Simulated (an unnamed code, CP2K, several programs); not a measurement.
Energy against volume for an ordered 4-atom cell of AgYS2 on the rocksalt lattice (R-3m), at fixed shape and fractional coordinates, computed by several methods (PBE and r2SCAN, where shown, with plane waves in the unnamed code); the cell shown is that of r2SCAN. With free coordinates or axes held, a curve is too stiff, and on another method's shape its minimum isn't the method's own volume. The symmetry is R-3m (No. 166, trigonal); conventional cell a = 4.006 Å, c = 18.517 Å, 21.44 Å³ an atom. Ag is surrounded by 6 S at 2.81 Å; Y is surrounded by 6 S at 2.75 Å; S is surrounded by 3 Y at 2.75 Å and 3 Ag at 2.81 Å. Spin-unpolarised throughout. Whether this structure exists isn't addressed. Energies count from each curve's lowest point; fits are third-order Birch-Murnaghan.

Space group R-3m:H (No. 166). a = 4.006 Å, b = 4.006 Å, c = 18.517 Å, α = 90.00°, β = 90.00°, γ = 120.00°
```tsv
atom	site	symmetry	x	y	z
Ag	3a	-3m	0.0000	0.0000	0.0000
Y	3b	-3m	0.6667	0.3333	0.8333
S	6c	3m	0.3333	0.6667	0.9135
```

**Question.** PBE/DZVP (CP2K), on the shape of the cell shown, gives

| V (Å³/atom) | E (meV/atom) |
| --- | --- |
| 18.870 | 104.03 |
| 20.157 | 26.10 |
| 21.443 | 0.00 |
| 22.730 | 11.61 |
| 24.017 | 50.78 |

What equilibrium volume and bulk modulus follow?

**Answer.** V₀ = 21.63 Å³ an atom and B₀ = 75 GPa.

PBE/SZV (CP2K), on the shape of the cell shown:
```csv
V (Å³/atom),E (meV/atom)
18.870,37.54
20.157,0.00
21.443,20.58
22.730,82.08
24.017,172.33
```
V₀ = 20.27 Å³ an atom and B₀ = 109 GPa.

light PBE (260 eV and a coarse mesh), on the shape of the cell shown:
```csv
V (Å³/atom),E (meV/atom)
19.728,42.42
20.586,12.26
21.443,0.00
22.301,3.87
23.159,21.83
24.017,52.47
```

**Question.** r2SCAN, on the shape of its own relaxed cell, gives

| V (Å³/atom) | E (meV/atom) |
| --- | --- |
| 20.157 | 21.63 |
| 20.800 | 5.11 |
| 21.443 | 0.00 |
| 22.087 | 4.60 |
| 22.730 | 17.47 |

What equilibrium volume and bulk modulus follow?

**Answer.** V₀ = 21.44 Å³ an atom and B₀ = 80 GPa.

**Question.** PBE, on the shape of its own relaxed cell, gives

| V (Å³/atom) | E (meV/atom) |
| --- | --- |
| 20.293 | 20.55 |
| 20.940 | 4.93 |
| 21.588 | 0.00 |
| 22.236 | 4.16 |
| 22.883 | 16.06 |

What equilibrium volume and bulk modulus follow?

**Answer.** V₀ = 21.60 Å³ an atom and B₀ = 75 GPa.

Wall time of the runs with 4 atoms in the input, where recorded: PBE single point in the unnamed code (11 runs), 0.87 to 2.1 s each; r2SCAN single point in the unnamed code (5 runs), 5 to 5.8 s each. They ran on 2 threads of Intel Xeon Platinum 8259CL (Skylake/Cascade Lake). The hosts were shared with other jobs. The unnamed code was a development build.
